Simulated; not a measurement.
# C2H8AlN: the cost of one run

The runs use an electronic-structure code, Gaussian basis; PBE0-D4/def2-TZVP structures, single points in def2-TZVPP, no counterpoise correction.

Levels: SPW92, PBE-D4, BLYP-D4, r2SCAN-D4, B97M-V, PBE0-D4, B3LYP-D4, r2SCAN0-D4, BHLYP-D4, CAM-B3LYP-D4, wB97X-V, wB97M-V, B2PLYP, PBE-QIDH, RPA on PBE, Hartree-Fock, MP2, CCSD, CCSD(T).

Correlated methods freeze the cores. B3LYP uses VWN-RPA correlation. B2PLYP carries no dispersion term here.

94 further runs of the same task are left out: 94 set aside as unsound or not needed. Runs told in other sessions of the task aren't counted.

## (1) Starting geometry

The complex: 14 atoms, charge 0, spin multiplicity 1.

Atoms are counted from 1 here; the program's logs count them from 0.

Bond lengths: Al1–H3 1.584 Å, Al1–H4 1.584 Å, Al1–N6 1.774 Å, H2–H5 0.749 Å, N6–C7 1.442 Å, N6–C8 1.442 Å, C7–H9 1.100 Å, C7–H10 1.100 Å, C7–H11 1.093 Å, C8–H12 1.093 Å, C8–H13 1.100 Å, C8–H14 1.100 Å. Angles: H3–Al1–H4 125.0°, H3–Al1–N6 117.5°, H4–Al1–N6 117.5°, Al1–N6–C7 123.8°, Al1–N6–C8 123.8°, C7–N6–C8 112.4°, N6–C7–H9 111.6°, N6–C7–H10 111.7°, N6–C7–H11 110.8°, H9–C7–H10 107.1°, H9–C7–H11 107.8°, H10–C7–H11 107.8°, N6–C8–H12 110.8°, N6–C8–H13 111.6°, N6–C8–H14 111.7°, H12–C8–H13 107.8°, H12–C8–H14 107.8°, H13–C8–H14 107.1°.

Coordinates:

```mol
C2H10AlN
  3D, bonds by distance, orders not assigned

 14 12  0  0  0  0  0  0  0  0999 V2000
   -0.0255   -1.5845    0.3141 Al  0  0
   -2.8345   -1.4206    0.1149 H   0  0
   -0.0983   -2.5612   -0.9309 H   0  0
   -0.2686   -2.0128    1.8196 H   0  0
   -2.5550   -0.7372   -0.0128 H   0  0
    0.4341    0.1012    0.0062 N   0  0
    0.5548    1.1011    1.0385 C   0  0
    0.7009    0.6330   -1.3076 C   0  0
    1.5647    1.5355    1.0650 H   0  0
   -0.1497    1.9318    0.8839 H   0  0
    0.3514    0.6695    2.0214 H   0  0
    0.6058   -0.1464   -2.0674 H   0  0
    1.7168    1.0480   -1.3774 H   0  0
    0.0031    1.4427   -1.5675 H   0  0
  1  3  8  0
  1  4  8  0
  1  6  8  0
  2  5  8  0
  6  7  8  0
  6  8  8  0
  7  9  8  0
  7 10  8  0
  7 11  8  0
  8 12  8  0
  8 13  8  0
  8 14  8  0
M  END
```

Its parts: C₂H₈AlN holds atoms 1, 3, 4, 6, 7, 8, 9, 10, 11, 12, 13, 14; H₂ holds atoms 2, 5. Each part counts its atoms afresh in its own runs.

## (2) Relaxing C₂H₈AlN alone

Contents of relax-a/in.yaml:

```yaml
crystal:
  periodic: [false, false, false]
  atoms:
    - {symbol: Al, position_ang: [-0.025509, -1.584508, 0.314079]}
    - {symbol: H, position_ang: [-0.098264, -2.561179, -0.930946]}
    - {symbol: H, position_ang: [-0.268643, -2.012836, 1.819623]}
    - {symbol: N, position_ang: [0.434101, 0.101199, 0.006241]}
    - {symbol: C, position_ang: [0.554813, 1.101146, 1.038507]}
    - {symbol: C, position_ang: [0.700889, 0.632959, -1.307563]}
    - {symbol: H, position_ang: [1.564650, 1.535466, 1.064966]}
    - {symbol: H, position_ang: [-0.149672, 1.931801, 0.883869]}
    - {symbol: H, position_ang: [0.351360, 0.669493, 2.021427]}
    - {symbol: H, position_ang: [0.605833, -0.146448, -2.067388]}
    - {symbol: H, position_ang: [1.716763, 1.047955, -1.377441]}
    - {symbol: H, position_ang: [0.003050, 1.442671, -1.567543]}
basis:
  gaussian: {orbitals: def2-TZVP}
hamiltonian: {xc: pbe0, dispersion: d4}
relax: {f_tol: 0.005, max_steps: 200}
```

The run is started by

```bash
dft run in.yaml --threads 4 --pin off --events-out ev --progress --plain --max-ram 9574MiB
```

**Question.** How long does this run take on 4 threads of Intel Xeon Platinum 8488C, shared host?

About 8.5 s.
